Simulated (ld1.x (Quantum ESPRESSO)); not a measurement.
**Pseudopotential generation for niobium: ultrasoft, LDA (PZ)**

Do these settings give a usable potential? It is generated, then checked for transferability, scattering, ghosts and hardness.

Method: ld1.x (Quantum ESPRESSO) 7.5, LDA (PZ), scalar-relativistic.

1 further run of the same task is left out (it didn't finish).

### Step 1. Settings

The settings as typed:

```json
{
 "element": "niobium (Nb, Z = 41)",
 "type": "ultrasoft",
 "frozen core": "[Ar] 3d10",
 "valence charge": "13",
 "reference configuration": "4s2 4p6 4d4 5s0.5 5p0.5",
 "partial waves": "4s (bound): rcut 1.75, rcutus 2.40 bohr; 5s (bound): rcut 1.75, rcutus 2.40 bohr; 4p (bound): rcut 2.15, rcutus 2.55 bohr; 5p (bound): rcut 2.15, rcutus 2.55 bohr; 4d (bound): rcut 1.80, rcutus 2.68 bohr; 4d channel at 0.15 Ry: rcut 1.80, rcutus 2.68 bohr",
 "local potential": "all-electron potential smoothed inside 2.15 bohr (lloc = -2)",
 "core correction": "a·sin(br)/r model core, default radius (core density twice the valence density)",
 "augmentation charge": "PSQ, inside the norm-conserving radii"
}
```

The nodes and maxima of the atom's own shells, from an earlier all-electron run, set the scale for the radii.

All-electron outer shells of the reference configuration (LDA (PZ), scalar-relativistic, ld1.x):

```csv
shell,level (eV),outermost node (bohr),outermost maximum (bohr)
3p,-347.11,0.17,0.39
3d,-197.23,–,0.33
4s,-59.10,0.53,1.02
4p,-35.25,0.54,1.12
5s,-4.64,1.40,3.04
4d,-3.80,0.55,1.51
5p,-1.59,1.62,4.15
```

### Step 2. Generating the potential

Nb.in reads:

```
 &input
   title='Nb', zed=41., rel=1, dft='PZ', iswitch=3,
   config='[Kr] 4d4 5s0.5 5p0.5',
   nld=3, rlderiv=2.90, eminld=-6.0, emaxld=5.0, deld=0.02
 /
 &inputp
   pseudotype=3, tm=.true., lloc=-2, rcloc=2.15,
   nlcc=.true.,
   which_augfun='PSQ', rmatch_augfun_nc=.true.,
   file_pseudopw='Nb.UPF', file_wfcaegen='ae.wfc', file_wfcncgen='nc.wfc', file_beta='beta', file_chi='chi', file_wfcusgen='us.wfc'
 /
6
4S  1  0   2.00   0.00  1.75  2.40  0.0
5S  2  0   0.50   0.00  1.75  2.40  0.0
4P  2  1   6.00   0.00  2.15  2.55  0.0
5P  3  1   0.50   0.00  2.15  2.55  0.0
4D  3  2   4.00   0.00  1.80  2.68  0.0
4D  3  2   0.00   0.15  1.80  2.68  0.0
 &test
   configts(1)='4s2 4p6 4d4 5s0.5 5p0.5'
 /
```

On the command line:

```console
$ ld1.x < Nb.in > Nb.out
```

Output in Nb.out (without the banner and most projector matrices):

```text
     Program LD1 v.7.5
     --------------------------- All-electron run ----------------------------

     Nb
     scalar relativistic calculation

     atomic number is 41.00
     dft =PZ   lsd =0 sic =0 latt =0  beta=0.20 tr2=1.0E-14
     Exchange-correlation= PZ
                           (   1   1   0   0   0   0   0)
     mesh =1227 r(mesh) = 100.62774 a.u. xmin = -7.00 dx = 0.01250
     1 Ry =  13.60569312 eV, c = 137.03599908

     n l     nl                  e(Ry)          e(Ha)          e(eV)
     1 0     1S 1( 2.00)     -1380.4886      -690.2443    -18782.5039
     2 0     2S 1( 2.00)      -193.1829       -96.5915     -2628.3876
     2 1     2P 1( 6.00)      -172.6358       -86.3179     -2348.8295
     3 0     3S 1( 2.00)       -32.2278       -16.1139      -438.4822
     3 1     3P 1( 6.00)       -25.5120       -12.7560      -347.1086
     4 0     4S 1( 2.00)        -4.3438        -2.1719       -59.1009
     4 1     4P 1( 6.00)        -2.5911        -1.2955       -35.2531
     3 2     3D 1(10.00)       -14.4958        -7.2479      -197.2259
     4 2     4D 1( 4.00)        -0.2791        -0.1395        -3.7970
     5 0     5S 1( 0.50)        -0.3407        -0.1704        -4.6359
     5 1     5P 1( 0.50)        -0.1169        -0.0584        -1.5900

     final scf error:  5.1E-15 reached in  32 iterations

     Etot =   -7630.978681 Ry,   -3815.489340 Ha, -103824.754158 eV

     Ekin =    7854.769762 Ry,    3927.384881 Ha,  106869.586936 eV
     Encl =  -18391.015368 Ry,   -9195.507684 Ha, -250222.511321 eV
     Eh   =    3134.319077 Ry,    1567.159538 Ha,   42644.583506 eV
     Exc  =    -229.052151 Ry,    -114.526076 Ha,   -3116.413278 eV

     normalization and overlap integrals

     s(1S/1S) =  1.000000  <r> =   0.0361  <r2> =    0.0018  r(max) =   0.0235
     s(2S/2S) =  1.000000  <r> =   0.1582  <r2> =    0.0295  r(max) =   0.1335
     s(2P/2P) =  1.000000  <r> =   0.1378  <r2> =    0.0232  r(max) =   0.1066
     s(3S/3S) =  1.000000  <r> =   0.4441  <r2> =    0.2261  r(max) =   0.3961
     s(3P/3P) =  1.000000  <r> =   0.4465  <r2> =    0.2322  r(max) =   0.3912
     s(4S/4S) =  1.000000  <r> =   1.1577  <r2> =    1.5223  r(max) =   1.0242
     s(4P/4P) =  1.000000  <r> =   1.3025  <r2> =    1.9517  r(max) =   1.1179
     s(3D/3D) =  1.000000  <r> =   0.4333  <r2> =    0.2265  r(max) =   0.3325
     s(4D/4D) =  1.000000  <r> =   2.1834  <r2> =    6.0399  r(max) =   1.5090
     s(5S/5S) =  1.000000  <r> =   3.6453  <r2> =   15.2614  r(max) =   3.0387
     s(5P/5P) =  1.000000  <r> =   5.2069  <r2> =   31.7348  r(max) =   4.1534

     ------------------------ End of All-electron run ------------------------

     --------------------- Generating US pseudopotential ---------------------

      Generating local potential from pseudized AE potential:
      Matching radius rcloc =   2.1500
      Enforcing V''(0)=0 (lloc=-2)

      Local pseudo, rcloc= 2.141 Estimated cut-off energy=     7.00 Ry

      Computing core charge for nlcc:

       r > 0.76 : true rho core
       r < 0.76 : rho core = a sin(br)/r    a=  23.73  b=   3.57

      Integrated core pseudo-charge :   6.43
      Wfc-us  4S rcutus= 2.426  Estimated cut-off energy=     9.90 Ry
      Wfc-us  5S rcutus= 2.426  Estimated cut-off energy=    20.26 Ry
      Wfc-us  4P rcutus= 2.551  Estimated cut-off energy=    13.52 Ry
      Wfc-us  5P rcutus= 2.551  Estimated cut-off energy=    25.48 Ry
      Wfc-us  4D rcutus= 2.682  Estimated cut-off energy=    16.11 Ry
      Wfc-us  4D rcutus= 2.682  Estimated cut-off energy=    20.35 Ry

     Q pseudized with Bessel functions
     Expected ecutrho=     119.5905 due to l1=  2   l2=  2

     ------------------- End of pseudopotential generation -------------------

     [... the all-electron block is printed once more ...]


     Computing logarithmic derivative in   2.90867
     Computing logarithmic derivative in   2.90867
     Computing the partial wave expansion
     R is outside the sphere for l=    0 j= 0.00
     R is outside the sphere for l=    0 j= 0.00
     R is outside the sphere for l=    1 j= 0.00
     R is outside the sphere for l=    1 j= 0.00
     R is outside the sphere for l=    2 j= 0.00
     R is outside the sphere for l=    2 j= 0.00

     ---------------------- Testing the pseudopotential ----------------------

     Nb
     scalar relativistic calculation

     atomic number is 41.00   valence charge is 13.00
     dft =PZ   lsd =0 sic =0 latt =0  beta=0.20 tr2=1.0E-14
     mesh =1227 r(mesh) = 100.62774 xmin = -7.00 dx = 0.01250

     n l     nl             e AE (Ry)        e PS (Ry)    De AE-PS (Ry)
     1 0     4S   1( 2.00)       -4.34383       -4.34382       -0.00001
     2 1     4P   1( 6.00)       -2.59105       -2.59104       -0.00001
     3 2     4D   1( 4.00)       -0.27907       -0.27907       -0.00000
     2 0     5S   1( 0.50)       -0.34073       -0.34073       -0.00000
     3 1     5P   1( 0.50)       -0.11686       -0.11686       -0.00000

     eps = 8.1E-15  iter =  5

     Etot =   -7630.978681 Ry,   -3815.489340 Ha, -103824.754158 eV
     Etotps =  -129.824414 Ry,     -64.912207 Ha,   -1766.351137 eV

     Ekin =      18.051915 Ry,       9.025957 Ha,     245.608812 eV
     Encl =    -206.056742 Ry,    -103.028371 Ha,   -2803.544796 eV
     Ehrt =      93.386042 Ry,      46.693021 Ha,    1270.581824 eV
     Ecxc =     -30.267477 Ry,     -15.133738 Ha,    -411.810002 eV
     (Ecc =     -14.023058 Ry,      -7.011529 Ha,    -190.793425 eV)
     Epseu=      -4.938152 Ry,      -2.469076 Ha,     -67.186975 eV

     ---------------------- End of pseudopotential test ----------------------
```

Run time: 2.5 s. Hardware: 1 thread, shared host. (Generation and the later configuration tests together.)

Partial waves on a coarse radial grid (AE all-electron, PS pseudo):

```csv
r (bohr),4d AE,4d PS
0.134,-0.1750,0.0010
0.268,-0.3169,0.0077
0.402,-0.2256,0.0250
0.536,-0.0268,0.0561
0.670,0.1839,0.1025
0.804,0.3641,0.1630
0.938,0.5013,0.2347
1.072,0.5965,0.3127
1.206,0.6562,0.3913
1.340,0.6881,0.4645
1.474,0.6995,0.5271
1.608,0.6960,0.5748
1.742,0.6823,0.6055
1.876,0.6617,0.6189
2.010,0.6367,0.6167
2.144,0.6089,0.6020
2.278,0.5799,0.5785
2.412,0.5503,0.5504
2.546,0.5208,0.5209
2.680,0.4920,0.4920
2.814,0.4639,0.4639
2.948,0.4369,0.4369
3.082,0.4111,0.4111
3.216,0.3864,0.3864
3.350,0.3629,0.3629
3.484,0.3406,0.3406
```

### Step 3. Testing the new file in other configurations

Nb.test.in reads:

```
 &input
   title='Nb', zed=41., rel=1, dft='PZ', iswitch=2,
   config='[Kr] 4d4 5s0.5 5p0.5'
 /
 &test
   file_pseudo='Nb.UPF', nconf=10,
   configts(1)='4s2 4p6 4d4 5s0.5 5p0.5',
   configts(2)='4s2 4p6 4d4 5s1 5p0',
   configts(3)='4s2 4p6 4d4 5s0 5p0',
   configts(4)='4s2 4p6 4d3 5s0 5p0',
   configts(5)='4s2 4p6 4d3 5s2 5p0',
   configts(6)='4s2 4p6 4d3 5s1 5p0',
   configts(7)='4s2 4p6 4d3 5s1 5p1',
   configts(8)='4s1 4p6 4d4 5s1 5p0',
   configts(9)='4s2 4p6 4d4 5s0.5 5p0.5', lsdts(9)=1,
   configts(10)='4s2 4p6 4d4 5s1 5p0', lsdts(10)=1
 /
```

On the command line:

```console
$ ld1.x < Nb.test.in > Nb.test.out
```

Nb.test.out, the pseudopotential blocks, each with the warnings that came before it:

```text
     ---------------------- Testing the pseudopotential ----------------------

     Nb
     scalar relativistic calculation

     atomic number is 41.00   valence charge is 13.00
     dft =PZ   lsd =0 sic =0 latt =0  beta=0.20 tr2=1.0E-14
     mesh =1227 r(mesh) = 100.62774 xmin = -7.00 dx = 0.01250

     n l     nl             e AE (Ry)        e PS (Ry)    De AE-PS (Ry)
     1 0     4S   1( 2.00)       -4.34383       -4.34382       -0.00001
     2 1     4P   1( 6.00)       -2.59105       -2.59104       -0.00001
     3 2     4D   1( 4.00)       -0.27907       -0.27907       -0.00000
     2 0     5S   1( 0.50)       -0.34073       -0.34073       -0.00000
     3 1     5P   1( 0.50)       -0.11686       -0.11686       -0.00000

     eps = 8.1E-15  iter =  5

     Etot =   -7630.978681 Ry,   -3815.489340 Ha, -103824.754157 eV
     Etotps =  -129.824414 Ry,     -64.912207 Ha,   -1766.351137 eV

     Ekin =      18.051915 Ry,       9.025957 Ha,     245.608812 eV
     Encl =    -206.056742 Ry,    -103.028371 Ha,   -2803.544796 eV
     Ehrt =      93.386042 Ry,      46.693021 Ha,    1270.581824 eV
     Ecxc =     -30.267477 Ry,     -15.133738 Ha,    -411.810002 eV
     (Ecc =     -14.023058 Ry,      -7.011529 Ha,    -190.793425 eV)
     Epseu=      -4.938152 Ry,      -2.469076 Ha,     -67.186975 eV

     ---------------------- End of pseudopotential test ----------------------

     ---------------------- Testing the pseudopotential ----------------------

     Nb
     [...]
     n l     nl             e AE (Ry)        e PS (Ry)    De AE-PS (Ry)
     1 0     4S   1( 2.00)       -4.29682       -4.28624       -0.01057  !
     2 1     4P   1( 6.00)       -2.54375       -2.53478       -0.00897  !
     3 2     4D   1( 4.00)       -0.23598       -0.23645        0.00046
     2 0     5S   1( 1.00)       -0.30884       -0.30852       -0.00032
     3 1     5P   1( 0.00)       -0.08998       -0.09382        0.00384

     eps = 2.1E-15  iter = 10

     Etot =   -7631.089184 Ry,   -3815.544592 Ha, -103826.257637 eV
     Etotps =  -129.933914 Ry,     -64.966957 Ha,   -1767.840957 eV
     dEtot_ae =      -0.110504 Ry
     dEtot_ps =      -0.109500 Ry,   Delta E=      -0.001004 Ry

     [...]
     ---------------------- End of pseudopotential test ----------------------

     Warning: n=1, l=0 expected 0 nodes, found 1
     ---------------------- Testing the pseudopotential ----------------------

     Nb
     [...]
     n l     nl             e AE (Ry)        e PS (Ry)    De AE-PS (Ry)
     1 0     4S   1( 2.00)       -4.77450       -4.76597       -0.00853  !
     2 1     4P   1( 6.00)       -3.02347       -3.01606       -0.00741  !
     3 2     4D   1( 4.00)       -0.70195       -0.70210        0.00015
     2 0     5S   1( 0.00)       -0.71540       -0.71515       -0.00025
     3 1     5P   1( 0.00)       -0.43483       -0.44070        0.00587  !

     eps = 3.6E-17  iter =  9

     Etot =   -7630.580857 Ry,   -3815.290429 Ha, -103819.341497 eV
     Etotps =  -129.425799 Ry,     -64.712900 Ha,   -1760.927704 eV
     dEtot_ae =       0.397823 Ry
     dEtot_ps =       0.398615 Ry,   Delta E=      -0.000792 Ry

     [...]
     ---------------------- End of pseudopotential test ----------------------

     ---------------------- Testing the pseudopotential ----------------------

     Nb
     [...]
     n l     nl             e AE (Ry)        e PS (Ry)    De AE-PS (Ry)
     1 0     4S   1( 2.00)       -5.58687       -5.57375       -0.01312  !
     2 1     4P   1( 6.00)       -3.82303       -3.81226       -0.01077  !
     3 2     4D   1( 3.00)       -1.42034       -1.41942       -0.00091
     2 0     5S   1( 0.00)       -1.26415       -1.26324       -0.00090
     3 1     5P   1( 0.00)       -0.90677       -0.91734        0.01057  !

     eps = 7.5E-16  iter =  9

     Etot =   -7629.531570 Ry,   -3814.765785 Ha, -103805.065210 eV
     Etotps =  -128.376788 Ry,     -64.188394 Ha,   -1746.655183 eV
     dEtot_ae =       1.447111 Ry
     dEtot_ps =       1.447626 Ry,   Delta E=      -0.000515 Ry

     [...]
     ---------------------- End of pseudopotential test ----------------------

     ---------------------- Testing the pseudopotential ----------------------

     Nb
     [...]
     n l     nl             e AE (Ry)        e PS (Ry)    De AE-PS (Ry)
     1 0     4S   1( 2.00)       -4.47198       -4.45655       -0.01543  !
     2 1     4P   1( 6.00)       -2.70956       -2.69694       -0.01261  !
     3 2     4D   1( 3.00)       -0.35118       -0.35195        0.00077
     2 0     5S   1( 2.00)       -0.35747       -0.35696       -0.00051
     3 1     5P   1( 0.00)       -0.11467       -0.12158        0.00691  !

     eps = 7.4E-15  iter = 12

     Etot =   -7631.130418 Ry,   -3815.565209 Ha, -103826.818651 eV
     Etotps =  -129.974239 Ry,     -64.987119 Ha,   -1768.389605 eV
     dEtot_ae =      -0.151737 Ry
     dEtot_ps =      -0.149825 Ry,   Delta E=      -0.001913 Ry

     [...]
     ---------------------- End of pseudopotential test ----------------------

     ---------------------- Testing the pseudopotential ----------------------

     Nb
     [...]
     n l     nl             e AE (Ry)        e PS (Ry)    De AE-PS (Ry)
     1 0     4S   1( 2.00)       -4.99056       -4.97592       -0.01464  !
     2 1     4P   1( 6.00)       -3.22824       -3.21617       -0.01206  !
     3 2     4D   1( 3.00)       -0.85315       -0.85318        0.00004
     2 0     5S   1( 1.00)       -0.79358       -0.79272       -0.00086
     3 1     5P   1( 0.00)       -0.49282       -0.50287        0.01005  !

     eps = 2.6E-15  iter = 10

     Etot =   -7630.559261 Ry,   -3815.279630 Ha, -103819.047656 eV
     Etotps =  -129.403687 Ry,     -64.701843 Ha,   -1760.626852 eV
     dEtot_ae =       0.419420 Ry
     dEtot_ps =       0.420727 Ry,   Delta E=      -0.001307 Ry

     [...]
     ---------------------- End of pseudopotential test ----------------------
```

4 tests gave no usable energy difference (4s2 4p6 4d3 5s1 5p1; 4s1 4p6 4d4 5s1 5p0); the test run stopped with "negative rho".

The tests as a table, with energies relative to 4s2 4p6 4d4 5s0.5 5p0.5. A star marks tests that logged a warning.

| valence configuration | charge | ΔE all-electron (eV) | error AE − PS (meV) |
| --- | --- | --- | --- |
| 4s2 4p6 4d4 5s1 5p0 | 0 | -1.503 | -14 |
| 4s2 4p6 4d4 5s0 5p0 * | +1 | 5.413 | -11 |
| 4s2 4p6 4d3 5s0 5p0 | +2 | 19.689 | -7.0 |
| 4s2 4p6 4d3 5s2 5p0 | 0 | -2.064 | -26 |
| 4s2 4p6 4d3 5s1 5p0 | +1 | 5.706 | -18 |

### Step 4. Scattering by logarithmic derivatives

Taken from the files of the generation run. The phase is arctan(r·u′/u) with u = r·R, unwrapped, with energies in Ry. A pole is an energy at which the radial function vanishes at the test radius. The pseudo phase is shifted by a multiple of π to meet the all-electron one at the reference energy. Levels narrower than the energy grid can be missing from the poles. The last column is the largest difference on the grid between −1 and +1 Ry.

| channel | radius (bohr) | reference (Ry) | poles AE | poles PS | window around the reference with phases within 0.05 rad (Ry) | largest difference near zero (rad) |
| --- | --- | --- | --- | --- | --- | --- |
| s | 2.91 | -0.34 | -4.32, 1.83 | -4.32, 1.81 | below 4.2 | 0.001 |
| p | 2.91 | -0.12 | -2.53, 2.88 | -2.53, 2.79 | below 4.7 | 0.006 |
| d | 2.91 | -0.28 | 0.14, 4.87 | 0.14 | the whole range | 0.000 |

Phases (rad) along the scan:

```csv
E (Ry),p AE,p PS,d AE,d PS
-6.00,1.421,1.421,1.429,1.429
-5.48,1.413,1.413,1.422,1.422
-4.96,1.403,1.403,1.414,1.414
-4.44,1.390,1.390,1.405,1.405
-3.92,1.373,1.373,1.394,1.394
-3.40,1.346,1.345,1.380,1.380
-2.88,1.255,1.254,1.362,1.362
-2.36,-1.714,-1.714,1.337,1.337
-1.84,-1.804,-1.805,1.298,1.298
-1.32,-1.866,-1.867,1.228,1.228
-0.80,-1.956,-1.956,1.020,1.020
-0.28,-2.138,-2.138,-0.913,-0.913
0.24,-2.679,-2.680,-1.622,-1.622
0.76,-3.874,-3.880,-1.789,-1.789
1.28,-4.385,-4.391,-1.964,-1.964
1.80,-4.561,-4.567,-2.387,-2.378
2.32,-4.650,-4.657,-3.656,-3.622
2.84,-4.708,-4.717,-4.323,-4.305
3.36,-4.754,-4.767,-4.521,-4.509
3.88,-4.798,-4.818,-4.615,-4.603
4.40,-4.848,-4.882,-4.673,-4.660
4.92,-4.917,-4.987,-4.716,-4.701
```

### Step 5. Cutoff and ghost test in a Bessel basis

This step uses the generator's waves and projectors in a separate script. Basis: spherical Bessel functions vanishing at 20 bohr, q² up to the cutoff; potential fixed at the reference.

All-electron valence levels (Ry): 4s -4.3438, 5s -0.3407, 4p -2.5911, 5p -0.1169, 4d -0.2791. The lowest levels of each channel (Ry) by cutoff; the last column sums, over occupied levels, occupation times the distance from the level at 400 Ry. A positive value at high cutoff is not a bound level.

```csv
cutoff (Ry),s #1,s #2,p #1,p #2,d #1,f #1,Σ f·Δε (mRy)
8,-4.3404,-0.2769,-2.5746,-0.0779,-0.2382,0.0868,320.7
12,-4.3435,-0.3209,-2.5901,-0.0869,-0.2770,0.0868,39.9
15,-4.3435,-0.3351,-2.5907,-0.1011,-0.2787,0.0868,14.6
18,-4.3438,-0.3402,-2.5908,-0.1118,-0.2788,0.0868,5.3
21,-4.3438,-0.3403,-2.5910,-0.1159,-0.2790,0.0868,1.8
25,-4.3438,-0.3404,-2.5910,-0.1162,-0.2791,0.0868,1.0
35,-4.3438,-0.3407,-2.5911,-0.1168,-0.2791,0.0868,0.2
400,-4.3438,-0.3407,-2.5911,-0.1168,-0.2791,0.0868,0.0
```

The sum stays within 10 mRy from 18 Ry and within 1 mRy from 25 Ry. The sum leaves out empty levels, which can need more. Ghost test: no level below the all-electron spectrum of its channel (s, p, d, f tested).

### Step 6. Summary of results

```
                                                quantity                                                value
               cutoffs for 10 and 1 mRy, occupied levels                                      18 Ry and 25 Ry
                                            bound ghosts                                           none found
                            largest test error (AE − PS)  -26 meV, for 4s2 4p6 4d3 5s2 5p0 (4 tests unsolved)
largest phase difference near zero energy, channels read                                            0.006 rad
         lowest eigenvalue of the overlap (Bessel basis)                                            0.085 (p)
               density cutoff estimated by the generator                                               120 Ry
```

What this shows: The worst unpolarised test, 4s2 4p6 4d3 5s2 5p0, is off by 26 meV on 2.1 eV; by total energies transferability rates as fair where solved. The test run broke off, so later configurations gave nothing; the verdict rests on few tests. It counts as soft on the atom at that tolerance, with 18 Ry needed at the looser tolerance. The Bessel-basis test finds no level below the valence levels. Near zero energy the phases of the channels with partial waves agree within 0.006 rad. These are tests on the free atom; a crystal test is still owed.
